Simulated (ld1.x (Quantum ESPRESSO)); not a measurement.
# Sn: an input that ld1.x accepts and what odd changes do to it

Aim: generate and test a potential, then make single odd or senseless changes to its input and see how the program answers each.

The numbers are computed with ld1.x (Quantum ESPRESSO) 7.5 (LDA (PZ), scalar-relativistic, spin-unpolarised reference atom).

11 further runs of the same task are left out: 11 that didn't finish.

## Step 1: Settings

Typed settings, in words:

```
element                 : tin (Sn, Z = 50)
type                    : norm-conserving Troullier–Martins (Kleinman–Bylander form)
frozen core             : [Kr]
valence charge          : 14
reference configuration : 4d10 5s1.5 5p2.5
partial waves           : 5s (bound): rc 1.95 bohr; 5p (bound): rc 1.95 bohr; 4d (bound): rc 1.50 bohr
local potential         : all-electron potential smoothed inside 1.35 bohr (lloc = -1)
core correction         : Bessel-smoothed model core inside 1.40 bohr
```

An earlier all-electron run gives the scale for the radii.

All-electron outer shells of the reference configuration (LDA (PZ), scalar-relativistic, ld1.x):

```json
{"shell": "4s", "level (eV)": "-134.43", "outermost node (bohr)": "0.40", "outermost maximum (bohr)": "0.74"}
{"shell": "4p", "level (eV)": "-90.33", "outermost node (bohr)": "0.41", "outermost maximum (bohr)": "0.79"}
{"shell": "4d", "level (eV)": "-26.64", "outermost node (bohr)": "0.39", "outermost maximum (bohr)": "0.88"}
{"shell": "5s", "level (eV)": "-11.26", "outermost node (bohr)": "0.98", "outermost maximum (bohr)": "1.99"}
{"shell": "5p", "level (eV)": "-4.19", "outermost node (bohr)": "1.09", "outermost maximum (bohr)": "2.52"}
```

## Step 2: The input that generates

File Sn.in:

```
 &input
   title='Sn', zed=50., rel=1, dft='PZ', iswitch=3,
   config='[Kr] 4d10 5s1.5 5p2.5',
   nld=3, rlderiv=2.15, eminld=-4.0, emaxld=5.0, deld=0.02
 /
 &inputp
   pseudotype=2, tm=.true., lloc=-1, rcloc=1.35,
   nlcc=.true., new_core_ps=.true., rcore=1.40,
   file_pseudopw='Sn.UPF', file_wfcaegen='ae.wfc', file_wfcncgen='nc.wfc', file_beta='beta', file_chi='chi'
 /
3
5S  1  0   1.50   0.00  1.95  1.95  0.0
5P  2  1   2.50   0.00  1.95  1.95  0.0
4D  3  2  10.00   0.00  1.50  1.50  0.0
 &test
   configts(1)='4d10 5s1.5 5p2.5'
 /
```

The run is started by

```console
$ ld1.x < Sn.in > Sn.out
```

What the program wrote to Sn.out (without the banner and most projector matrices):

```text
     Program LD1 v.7.5
     --------------------------- All-electron run ----------------------------

     Sn
     scalar relativistic calculation

     atomic number is 50.00
     dft =PZ   lsd =0 sic =0 latt =0  beta=0.20 tr2=1.0E-14
     Exchange-correlation= PZ
                           (   1   1   0   0   0   0   0)
     mesh =1243 r(mesh) = 100.78374 a.u. xmin = -7.00 dx = 0.01250
     1 Ry =  13.60569312 eV, c = 137.03599908

     n l     nl                  e(Ry)          e(Ha)          e(eV)
     1 0     1S 1( 2.00)     -2130.0606     -1065.0303    -28980.9502
     2 0     2S 1( 2.00)      -321.6784      -160.8392     -4376.6572
     2 1     2P 1( 6.00)      -288.9533      -144.4767     -3931.4104
     3 0     3S 1( 2.00)       -62.0826       -31.0413      -844.6773
     3 1     3P 1( 6.00)       -51.3878       -25.6939      -699.1667
     4 0     4S 1( 2.00)        -9.8805        -4.9402      -134.4305
     4 1     4P 1( 6.00)        -6.6393        -3.3196       -90.3321
     3 2     3D 1(10.00)       -34.8732       -17.4366      -474.4739
     4 2     4D 1(10.00)        -1.9583        -0.9791       -26.6435
     5 0     5S 1( 1.50)        -0.8278        -0.4139       -11.2635
     5 1     5P 1( 2.50)        -0.3078        -0.1539        -4.1872

     final scf error:  3.9E-15 reached in  35 iterations

     Etot =  -12343.474254 Ry,   -6171.737127 Ha, -167941.522768 eV

     Ekin =   12884.336007 Ry,    6442.168003 Ha,  175300.321800 eV
     Encl =  -29856.928950 Ry,  -14928.464475 Ha, -406224.212893 eV
     Eh   =    4947.812894 Ry,    2473.906447 Ha,   67318.423860 eV
     Exc  =    -318.694204 Ry,    -159.347102 Ha,   -4336.055534 eV

     normalization and overlap integrals

     s(1S/1S) =  1.000000  <r> =   0.0291  <r2> =    0.0011  r(max) =   0.0188
     s(2S/2S) =  1.000000  <r> =   0.1256  <r2> =    0.0186  r(max) =   0.1068
     s(2P/2P) =  1.000000  <r> =   0.1096  <r2> =    0.0147  r(max) =   0.0853
     s(3S/3S) =  1.000000  <r> =   0.3399  <r2> =    0.1321  r(max) =   0.3090
     s(3P/3P) =  1.000000  <r> =   0.3381  <r2> =    0.1327  r(max) =   0.3013
     s(4S/4S) =  1.000000  <r> =   0.8183  <r2> =    0.7582  r(max) =   0.7412
     s(4P/4P) =  1.000000  <r> =   0.8857  <r2> =    0.8973  r(max) =   0.7890
     s(3D/3D) =  1.000000  <r> =   0.3148  <r2> =    0.1177  r(max) =   0.2498
     s(4D/4D) =  1.000000  <r> =   1.0992  <r2> =    1.4387  r(max) =   0.8829
     s(5S/5S) =  1.000000  <r> =   2.3648  <r2> =    6.3883  r(max) =   1.9897
     s(5P/5P) =  1.000000  <r> =   3.1631  <r2> =   11.6900  r(max) =   2.5231

     ------------------------ End of All-electron run ------------------------

     --------------------- Generating NC pseudopotential ---------------------

      Generating local potential from pseudized AE potential:
      Matching radius rcloc =   1.3500

      Local pseudo, rcloc= 1.334 Estimated cut-off energy=    14.04 Ry

      Computing core charge for nlcc:

       r > 1.40 : true rho core
      Core charge pseudized with two Bessel functions
      Integrated core pseudo-charge :   9.03

      Wfc   5S  rcut= 1.941  Using Troullier-Martins method

      Wfc   5P  rcut= 1.941  Using Troullier-Martins method

      Wfc   4D  rcut= 1.511  Using Troullier-Martins method

     ------------------- End of pseudopotential generation -------------------

     [... the all-electron block is printed once more ...]


     Computing logarithmic derivative in   2.15814
     Computing logarithmic derivative in   2.15814
     Computing the partial wave expansion
     R is outside the sphere for l=    0 j= 0.00
     R is outside the sphere for l=    1 j= 0.00
     R is outside the sphere for l=    2 j= 0.00

     ---------------------- Testing the pseudopotential ----------------------

     Sn
     scalar relativistic calculation

     atomic number is 50.00   valence charge is 14.00
     dft =PZ   lsd =0 sic =0 latt =0  beta=0.20 tr2=1.0E-14
     mesh =1243 r(mesh) = 100.78374 xmin = -7.00 dx = 0.01250

     n l     nl             e AE (Ry)        e PS (Ry)    De AE-PS (Ry)
     3 2     4D   1(10.00)       -1.95826       -1.95828        0.00001
     1 0     5S   1( 1.50)       -0.82785       -0.82785        0.00000
     2 1     5P   1( 2.50)       -0.30775       -0.30775       -0.00000

     eps = 2.0E-15  iter =  6

     Etot =  -12343.474254 Ry,   -6171.737127 Ha, -167941.522768 eV
     Etotps =  -152.932133 Ry,     -76.466067 Ha,   -2080.747671 eV

     Ekin =     101.315666 Ry,      50.657833 Ha,    1378.469864 eV
     Encl =    -323.527421 Ry,    -161.763711 Ha,   -4401.814811 eV
     Ehrt =     118.644611 Ry,      59.322305 Ha,    1614.242166 eV
     Ecxc =     -37.719548 Ry,     -18.859774 Ha,    -513.200594 eV
     (Ecc =     -15.559555 Ry,      -7.779777 Ha,    -211.698529 eV)
     Epseu=     -11.645441 Ry,      -5.822720 Ha,    -158.444296 eV

     ---------------------- End of pseudopotential test ----------------------
```

It took 4.2 s on 1 thread, shared host. This counts the later configuration tests of the new file too.

Partial waves on a coarse radial grid (AE all-electron, PS pseudo):

```csv
r (bohr),4d AE,4d PS
0.098,-0.2901,0.0073
0.195,-0.5452,0.0542
0.292,-0.3751,0.1644
0.390,0.0081,0.3388
0.488,0.3984,0.5496
0.585,0.6998,0.7537
0.682,0.8961,0.9156
0.780,1.0001,1.0150
0.878,1.0322,1.0482
0.975,1.0157,1.0296
1.072,0.9688,0.9776
1.170,0.9039,0.9077
1.268,0.8304,0.8314
1.365,0.7551,0.7552
1.463,0.6803,0.6803
1.560,0.6097,0.6097
1.658,0.5432,0.5432
1.755,0.4827,0.4827
1.852,0.4277,0.4277
1.950,0.3776,0.3776
2.047,0.3331,0.3331
2.145,0.2931,0.2931
2.242,0.2579,0.2579
2.340,0.2263,0.2263
2.438,0.1985,0.1985
2.535,0.1742,0.1742
```

## Step 3: Configuration tests

File Sn.test.in:

```
 &input
   title='Sn', zed=50., rel=1, dft='PZ', iswitch=2,
   config='[Kr] 4d10 5s1.5 5p2.5'
 /
 &test
   file_pseudo='Sn.UPF', nconf=10,
   configts(1)='4d10 5s1.5 5p2.5',
   configts(2)='4d10 5s2 5p2',
   configts(3)='4d10 5s2 5p1',
   configts(4)='4d10 5s2 5p0',
   configts(5)='4d10 5s1 5p3',
   configts(6)='4d9 5s2 5p3',
   configts(7)='4d10 5s1 5p0',
   configts(8)='4d10 5s0 5p0',
   configts(9)='4d10 5s1.5 5p2.5', lsdts(9)=1,
   configts(10)='4d10 5s2 5p2', lsdts(10)=1
 /
```

The run is started by

```console
$ ld1.x < Sn.test.in > Sn.test.out
```

Sn.test.out, the pseudopotential blocks, each with the warnings that came before it:

```text
     ---------------------- Testing the pseudopotential ----------------------

     Sn
     scalar relativistic calculation

     atomic number is 50.00   valence charge is 14.00
     dft =PZ   lsd =0 sic =0 latt =0  beta=0.20 tr2=1.0E-14
     mesh =1243 r(mesh) = 100.78374 xmin = -7.00 dx = 0.01250

     n l     nl             e AE (Ry)        e PS (Ry)    De AE-PS (Ry)
     3 2     4D   1(10.00)       -1.95826       -1.95828        0.00001
     1 0     5S   1( 1.50)       -0.82785       -0.82785        0.00000
     2 1     5P   1( 2.50)       -0.30775       -0.30775       -0.00000

     eps = 3.0E-16  iter =  6

     Etot =  -12343.474255 Ry,   -6171.737127 Ha, -167941.522779 eV
     Etotps =  -152.932133 Ry,     -76.466067 Ha,   -2080.747676 eV

     Ekin =     101.315666 Ry,      50.657833 Ha,    1378.469865 eV
     Encl =    -323.527422 Ry,    -161.763711 Ha,   -4401.814822 eV
     Ehrt =     118.644611 Ry,      59.322306 Ha,    1614.242172 eV
     Ecxc =     -37.719548 Ry,     -18.859774 Ha,    -513.200595 eV
     (Ecc =     -15.559555 Ry,      -7.779777 Ha,    -211.698529 eV)
     Epseu=     -11.645441 Ry,      -5.822720 Ha,    -158.444296 eV

     ---------------------- End of pseudopotential test ----------------------

     ---------------------- Testing the pseudopotential ----------------------

     Sn
     [...]
     n l     nl             e AE (Ry)        e PS (Ry)    De AE-PS (Ry)
     3 2     4D   1(10.00)       -1.90340       -1.90296       -0.00043
     1 0     5S   1( 2.00)       -0.79485       -0.79463       -0.00022
     2 1     5P   1( 2.00)       -0.28469       -0.28459       -0.00009

     eps = 6.5E-15  iter =  8

     Etot =  -12343.731820 Ry,   -6171.865910 Ha, -167945.027140 eV
     Etotps =  -153.189675 Ry,     -76.594837 Ha,   -2084.251704 eV
     dEtot_ae =      -0.257566 Ry
     dEtot_ps =      -0.257541 Ry,   Delta E=      -0.000024 Ry

     [...]
     ---------------------- End of pseudopotential test ----------------------

     ---------------------- Testing the pseudopotential ----------------------

     Sn
     [...]
     n l     nl             e AE (Ry)        e PS (Ry)    De AE-PS (Ry)
     3 2     4D   1(10.00)       -2.49354       -2.49220       -0.00134
     1 0     5S   1( 2.00)       -1.33488       -1.33504        0.00016
     2 1     5P   1( 1.00)       -0.77361       -0.77373        0.00013

     eps = 2.0E-15  iter =  9

     Etot =  -12343.210118 Ry,   -6171.605059 Ha, -167937.929014 eV
     Etotps =  -152.667821 Ry,     -76.333910 Ha,   -2077.151518 eV
     dEtot_ae =       0.264137 Ry
     dEtot_ps =       0.264313 Ry,   Delta E=      -0.000176 Ry

     [...]
     ---------------------- End of pseudopotential test ----------------------

     ---------------------- Testing the pseudopotential ----------------------

     Sn
     [...]
     n l     nl             e AE (Ry)        e PS (Ry)    De AE-PS (Ry)
     3 2     4D   1(10.00)       -3.18876       -3.18218       -0.00658  !
     1 0     5S   1( 2.00)       -1.95023       -1.95018       -0.00004
     2 1     5P   1( 0.00)       -1.33277       -1.33235       -0.00043

     eps = 7.4E-16  iter =  9

     Etot =  -12342.161717 Ry,   -6171.080858 Ha, -167923.664793 eV
     Etotps =  -151.619197 Ry,     -75.809598 Ha,   -2062.884261 eV
     dEtot_ae =       1.312538 Ry
     dEtot_ps =       1.312937 Ry,   Delta E=      -0.000399 Ry

     [...]
     ---------------------- End of pseudopotential test ----------------------

     ---------------------- Testing the pseudopotential ----------------------

     Sn
     [...]
     n l     nl             e AE (Ry)        e PS (Ry)    De AE-PS (Ry)
     3 2     4D   1(10.00)       -2.01099       -2.01192        0.00094
     1 0     5S   1( 1.00)       -0.85910       -0.85946        0.00035
     2 1     5P   1( 3.00)       -0.32957       -0.32969        0.00013

     eps = 2.0E-15  iter =  7

     Etot =  -12343.211848 Ry,   -6171.605924 Ha, -167937.952552 eV
     Etotps =  -152.669652 Ry,     -76.334826 Ha,   -2077.176436 eV
     dEtot_ae =       0.262407 Ry
     dEtot_ps =       0.262481 Ry,   Delta E=      -0.000074 Ry

     [...]
     ---------------------- End of pseudopotential test ----------------------

     BEWARE! Errors in PS-KS equations
     Warning: n=1, l=0 expected 0 nodes, found 2
     Warning: n=2, l=1 expected 0 nodes, found 1
     Warning: n=3, l=2 expected 0 nodes, found 1
     ---------------------- Testing the pseudopotential ----------------------

     Sn
     [...]
     n l     nl             e AE (Ry)        e PS (Ry)    De AE-PS (Ry)
     3 2     4D   1( 9.00)       -2.32570       -0.10483       -2.22087  !
     1 0     5S   1( 2.00)       -0.93575       -0.10941       -0.82634  !
     2 1     5P   1( 3.00)       -0.36415       -0.36415        0.00000

     eps = 3.1E-15  iter = 32

     Etot =  -12341.942264 Ry,   -6170.971132 Ha, -167920.678982 eV
     Etotps =   -17.814336 Ry,      -8.907168 Ha,    -242.376389 eV
     dEtot_ae =       1.531991 Ry
     dEtot_ps =     135.117797 Ry,   Delta E=    -133.585807 Ry

     [...]
     ---------------------- End of pseudopotential test ----------------------

     ---------------------- Testing the pseudopotential ----------------------

     Sn
     [...]
     n l     nl             e AE (Ry)        e PS (Ry)    De AE-PS (Ry)
     3 2     4D   1(10.00)       -4.06254       -4.05073       -0.01181  !
     1 0     5S   1( 1.00)       -2.67965       -2.68077        0.00112
     2 1     5P   1( 0.00)       -1.99607       -2.09573        0.09966  !

     eps = 2.7E-16  iter =  7

     Etot =  -12339.850130 Ry,   -6169.925065 Ha, -167892.214057 eV
     Etotps =  -149.306788 Ry,     -74.653394 Ha,   -2031.422337 eV
     dEtot_ae =       3.624124 Ry
     dEtot_ps =       3.625345 Ry,   Delta E=      -0.001221 Ry

     [...]
     ---------------------- End of pseudopotential test ----------------------

     ---------------------- Testing the pseudopotential ----------------------

     Sn
     [...]
     n l     nl             e AE (Ry)        e PS (Ry)    De AE-PS (Ry)
     3 2     4D   1(10.00)       -4.99046       -4.97465       -0.01581  !
     1 0     5S   1( 0.00)       -3.43052       -3.43581        0.00529  !
     2 1     5P   1( 0.00)       -2.67692       -3.03884        0.36192  !

     eps = 2.3E-17  iter =  7

     Etot =  -12336.795630 Ry,   -6168.397815 Ha, -167850.655461 eV
     Etotps =  -146.248977 Ry,     -73.124488 Ha,   -1989.818697 eV
     dEtot_ae =       6.678625 Ry
     dEtot_ps =       6.683157 Ry,   Delta E=      -0.004532 Ry

     [...]
     ---------------------- End of pseudopotential test ----------------------

     ---------------------- Testing the pseudopotential ----------------------

     Sn
     [...]
     n l     nl             e AE (Ry)        e PS (Ry)    De AE-PS (Ry)
     3 2     4D   1( 5.00)       -1.95079       -1.94965       -0.00114
     1 0     5S   1( 1.00)       -0.86300       -0.86288       -0.00012
     2 1     5P   1( 2.50)       -0.34294       -0.34277       -0.00017
     3 2     4D   2( 5.00)       -1.92687       -1.92506       -0.00181
     1 0     5S   2( 0.50)       -0.74639       -0.74555       -0.00084
     2 1     5P   2( 0.00)       -0.22820       -0.22777       -0.00044

     eps = 9.3E-15  iter = 10

     Etot =  -12343.555636 Ry,   -6171.777818 Ha, -167942.630028 eV
     Etotps =  -153.013812 Ry,     -76.506906 Ha,   -2081.858963 eV
     dEtot_ae =      -0.081381 Ry
     dEtot_ps =      -0.081678 Ry,   Delta E=       0.000297 Ry

     [...]
     ---------------------- End of pseudopotential test ----------------------

     ---------------------- Testing the pseudopotential ----------------------

     Sn
     [...]
     n l     nl             e AE (Ry)        e PS (Ry)    De AE-PS (Ry)
     3 2     4D   1( 5.00)       -1.90024       -1.89919       -0.00105
     1 0     5S   1( 1.00)       -0.81891       -0.81867       -0.00025
     2 1     5P   1( 2.00)       -0.31028       -0.31008       -0.00020
     3 2     4D   2( 5.00)       -1.88781       -1.88644       -0.00137
     1 0     5S   2( 1.00)       -0.74975       -0.74910       -0.00065
     2 1     5P   2( 0.00)       -0.23806       -0.23781       -0.00025

     eps = 6.9E-15  iter =  8

     Etot =  -12343.766725 Ry,   -6171.883363 Ha, -167945.502045 eV
     Etotps =  -153.224625 Ry,     -76.612312 Ha,   -2084.727225 eV
     dEtot_ae =      -0.292471 Ry
     dEtot_ps =      -0.292491 Ry,   Delta E=       0.000021 Ry

     [...]
     ---------------------- End of pseudopotential test ----------------------
```

1 test gave no usable energy difference (4d9 5s2 5p3).

Energies count from the reference configuration 4d10 5s1.5 5p2.5; the error is all-electron less pseudo. Spin-polarised rows fill open shells by Hund's rule and count from the unpolarised reference. The frozen-core shift comes from a second all-electron run, not shown, with the core orbitals held at their reference shape; it is that run's ΔE less the relaxed one.

```tsv
valence configuration	charge	ΔE all-electron (eV)	error AE − PS (meV)	frozen-core shift (meV)
4d10 5s2 5p2	0	-3.504	-0.3	-0.1
4d10 5s2 5p1	+1	3.594	-2.4	+1.3
4d10 5s2 5p0	+2	17.858	-5.4	+4.6
4d10 5s1 5p3	0	3.570	-1.0	+0.2
4d10 5s1 5p0	+3	49.309	-17	+14
4d10 5s0 5p0	+4	90.867	-62	+38
4d10 5s1.5 5p2.5 (spin-polarised)	0	-1.107	+4.0	+0.7
4d10 5s2 5p2 (spin-polarised)	0	-3.979	+0.3	+0.1
```

## Step 4: Scattering by logarithmic derivatives

Taken from the files of the generation run. The phase is arctan(r·u′/u) with u = r·R, unwrapped, with energies in Ry. A pole is an energy at which the radial function vanishes at the test radius. The pseudo phase is shifted by a multiple of π to meet the all-electron one at the reference energy. Levels narrower than the energy grid can be missing from the poles. The last column is the largest difference on the grid between −1 and +1 Ry.

```tsv
channel	radius (bohr)	reference (Ry)	poles AE	poles PS	window around the reference with phases within 0.05 rad (Ry)	largest difference near zero (rad)
s	2.16	-0.83	2.44	2.12	below 3.2	0.011
p	2.16	-0.31	4.15	-1.54, 4.17	above -1.3	0.021
d	2.16	-1.96	-1.70	-1.70	the whole range	0.003
```

Phases (rad) along the scan:

```
E (Ry)    p AE    p PS    s AE    s PS
 -4.00   1.314   4.438   1.261   1.258
 -3.52   1.291   4.414   1.224   1.220
 -3.04   1.263   4.382   1.171   1.167
 -2.56   1.226   4.339   1.092   1.087
 -2.08   1.175   4.271   0.959   0.954
 -1.60   1.101   3.650   0.704   0.699
 -1.12   0.985   1.010   0.163   0.161
 -0.64   0.777   0.781  -0.594  -0.595
 -0.16   0.367   0.368  -1.053  -1.057
  0.32  -0.308  -0.293  -1.270  -1.278
  0.80  -0.863  -0.841  -1.389  -1.400
  1.28  -1.150  -1.133  -1.464  -1.478
  1.76  -1.304  -1.290  -1.516  -1.535
  2.24  -1.396  -1.386  -1.556  -1.581
  2.72  -1.459  -1.451  -1.589  -1.624
  3.20  -1.505  -1.499  -1.618  -1.667
  3.68  -1.541  -1.538  -1.645  -1.717
  4.16  -1.571  -1.570  -1.672  -1.786
  4.64  -1.598  -1.600  -1.700  -1.906
```

(Part 1 of 2 ends here.)
